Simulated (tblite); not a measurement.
**GFN1-xTB run of CH5BrOSi (SMILES C[SiH](O)Br)**

Aim: the vertical singlet–triplet gap of CH5BrOSi at GFN1-xTB, from 2 runs. 

The calculation is run with tblite 0.8.0.

31 further runs of the same task are left out: 31 set aside as unsound or not needed.

### 1 Starting point

CH5BrOSi has 9 atoms, charge 0, and is taken as a singlet. As SMILES, `C[SiH](O)Br`. Geometry: relaxed at PBE0-D4/def2-TZVP. This is one conformer, not always the lowest.

Bond lengths: C1–Si2 1.852 Å, Si2–O3 1.637 Å, Si2–Br4 2.235 Å, C1–H5 1.092 Å, C1–H6 1.093 Å, C1–H7 1.092 Å, Si2–H8 1.477 Å, O3–H9 0.958 Å. Some angles: C1–Si2–O3 113.4°, C1–Si2–Br4 107.6°, O3–Si2–Br4 109.6°, C1–Si2–H8 112.8°, O3–Si2–H8 105.6°, Br4–Si2–H8 107.6°, Si2–C1–H5 110.4°, Si2–C1–H6 110.0°, Si2–C1–H7 111.1°, Si2–O3–H9 118.4°.

### 2 Energy and forces at GFN1-xTB

script.py

```python
# GFN1-xTB energy and gradient
import json
import numpy as np
from tblite.interface import Calculator

symbols = ["C", "Si", "O", "Br", "H", "H", "H", "H", "H"]
numbers = np.array([6, 14, 8, 35, 1, 1, 1, 1, 1])
positions = np.array([  # bohr
    [-0.975288, 1.911080, -0.690317],
    [-0.118675, -1.236070, 0.581091],
    [2.587413, -1.262715, 2.078321],
    [0.032125, -3.926284, -2.672262],
    [-2.822873, 1.837759, -1.608157],
    [-1.055412, 3.293604, 0.843007],
    [0.406480, 2.552453, -2.083423],
    [-1.993472, -2.215704, 2.401464],
    [4.106942, -1.041806, 1.117962],
])

calc = Calculator("GFN1-xTB", numbers, positions, charge=0, uhf=0)
calc.set("verbosity", 0)
calc.set("accuracy", 0.1)
calc.add("spin-polarization", 1.0)
sp = calc.singlepoint()

print(f"Energy: {sp.get('energy'):.8f} Eh")
eps = np.atleast_2d(sp.get("orbital-energies")) * 27.211386
occ = np.atleast_2d(sp.get("orbital-occupations"))
filled = occ.sum(axis=0) if eps.shape[0] == 1 else occ[0]
homo = np.nonzero(filled > 0.5)[0].max()
print(f"HOMO {eps[0, homo]:.4f} eV")
if homo + 1 < eps.shape[1]:
    print(f"LUMO {eps[0, homo + 1]:.4f} eV, gap {eps[0, homo + 1] - eps[0, homo]:.4f} eV")
mu = sp.get("dipole") * 2.541746
print(f"Dipole moment: {np.linalg.norm(mu):.4f} D, components " + " ".join(f"{c:.4f}" for c in mu))
q = sp.get("charges")
g = sp.get("gradient")
print("atom     charge      dE/dx        dE/dy        dE/dz   (Eh/bohr)")
for i, s in enumerate(symbols):
    print(f"{s:<2}{i + 1:<3} {q[i]:9.4f} {g[i, 0]:12.7f} {g[i, 1]:12.7f} {g[i, 2]:12.7f}")
print(f"gradient norm {np.linalg.norm(g):.6f} Eh/bohr")
out = {k: np.asarray(sp.get(k)).tolist() for k in ("energy", "gradient", "charges", "dipole", "orbital-energies", "orbital-occupations")}
out.update(symbols=symbols, positions=(positions * 0.529177210903).tolist())
json.dump(out, open("results.json", "w"))
```

Started as:

```
$ python script.py
```

Standard output:

```text
Energy: -15.38003773 Eh
HOMO -11.4713 eV
LUMO -4.5209 eV, gap 6.9504 eV
Dipole moment: 2.5955 D, components 1.1732 2.2761 -0.4239
atom     charge      dE/dx        dE/dy        dE/dz   (Eh/bohr)
C 1     -0.1882    0.0035201   -0.0080962    0.0001235
Si2      0.3801    0.0046937    0.0238843   -0.0213997
O 3     -0.5183    0.0023914   -0.0032594    0.0146137
Br4     -0.1040   -0.0001476    0.0062483    0.0065067
H 5      0.0402    0.0003689   -0.0056111    0.0012042
H 6      0.0457    0.0015310   -0.0052550    0.0037394
H 7      0.0410    0.0011625   -0.0047259    0.0013025
H 8     -0.0591   -0.0092147   -0.0047312    0.0051824
H 9      0.3625   -0.0043052    0.0015462   -0.0112727
gradient norm 0.042711 Eh/bohr
```

Wall time 0.21 s (1 thread of Intel Xeon at 2.70GHz, shared host).

### 3 The triplet, same level

xtb_job.py

```python
# GFN1-xTB energy and gradient with ASE
import json
import numpy as np
from ase import Atoms
from ase.units import Bohr
from tblite.ase import TBLite
from ase.units import Hartree
from ase.units import Debye

molecule = Atoms(["C", "Si", "O", "Br", "H", "H", "H", "H", "H"], positions=Bohr * np.array([
    [-0.975288, 1.911080, -0.690317],
    [-0.118675, -1.236070, 0.581091],
    [2.587413, -1.262715, 2.078321],
    [0.032125, -3.926284, -2.672262],
    [-2.822873, 1.837759, -1.608157],
    [-1.055412, 3.293604, 0.843007],
    [0.406480, 2.552453, -2.083423],
    [-1.993472, -2.215704, 2.401464],
    [4.106942, -1.041806, 1.117962],
]))
start = molecule.get_positions()

molecule.calc = TBLite(
    method="GFN1-xTB",
    multiplicity=3,
    accuracy=0.1,
    spin_polarization=1.0,
    verbosity=0,
)
print(f"E: {molecule.get_potential_energy() / Hartree:.6f} Eh")
print(f"Dipole: {np.linalg.norm(molecule.get_dipole_moment()) / Debye:.4f} D")
for a, q in zip(molecule, molecule.get_charges()):
    print(f"{a.symbol}{a.index + 1} {q:+.4f}")
print("Forces (eV/angstrom):")
for a, F in zip(molecule, molecule.get_forces()):
    print(f"{a.symbol:<2} {F[0]:11.6f} {F[1]:11.6f} {F[2]:11.6f}")
json.dump(dict(energy=molecule.get_potential_energy(), forces=molecule.get_forces().tolist(), dipole=molecule.get_dipole_moment().tolist(), charges=molecule.get_charges().tolist(),
               symbols=molecule.get_chemical_symbols(), start=start.tolist(), final=molecule.positions.tolist()), open("results.json", "w"))
```

Started as:

```
$ python xtb_job.py
```

Standard output:

```text
E: -15.131200 Eh
Dipole: 3.2185 D
C1 -0.1235
Si2 +0.2542
O3 -0.5221
Br4 -0.0702
H5 +0.0429
H6 +0.0484
H7 +0.0426
H8 -0.0262
H9 +0.3541
Forces (eV/angstrom):
C    -0.567155    1.571125   -0.106773
Si   -0.818155   -0.481774    2.994640
O     0.337626    0.435620   -0.303843
Br    0.406542   -2.475050   -3.167452
H     0.051951    0.146020   -0.010428
H    -0.021786    0.231250   -0.116978
H    -0.072143    0.035759    0.009463
H     0.474712    0.764025    0.154951
H     0.208407   -0.226975    0.546420
```

Run time: 0.25 s. Hardware: 1 thread of Intel Xeon at 2.70GHz, shared host.

### 4 What came out

At GFN1-xTB:

| quantity | value |
| --- | --- |
| singlet: total energy | -15.38004 Eh |
| singlet: dipole moment | 2.60 D |
| singlet: HOMO energy | -11.47 eV |
| singlet: LUMO energy | -4.52 eV |
| singlet: HOMO–LUMO gap | 6.95 eV |
| singlet: largest force on an atom | 1.667 eV/Å |
| triplet: total energy | -15.13120 Eh |
| triplet: dipole moment | 3.22 D |
| triplet: largest force on an atom | 4.040 eV/Å |
| vertical energy of the triplet above the singlet | 6.771 eV |

At this shape the triplet lies 6.77 eV (156 kcal/mol) above the singlet. The largest force (singlet) is 1.67 eV/Å: the shape isn't a stationary point for this species at this level. Mulliken charges (singlet) run from -0.52 on O3 to +0.38 on Si2. Mulliken charges (triplet) run from -0.52 on O3 to +0.35 on H9.
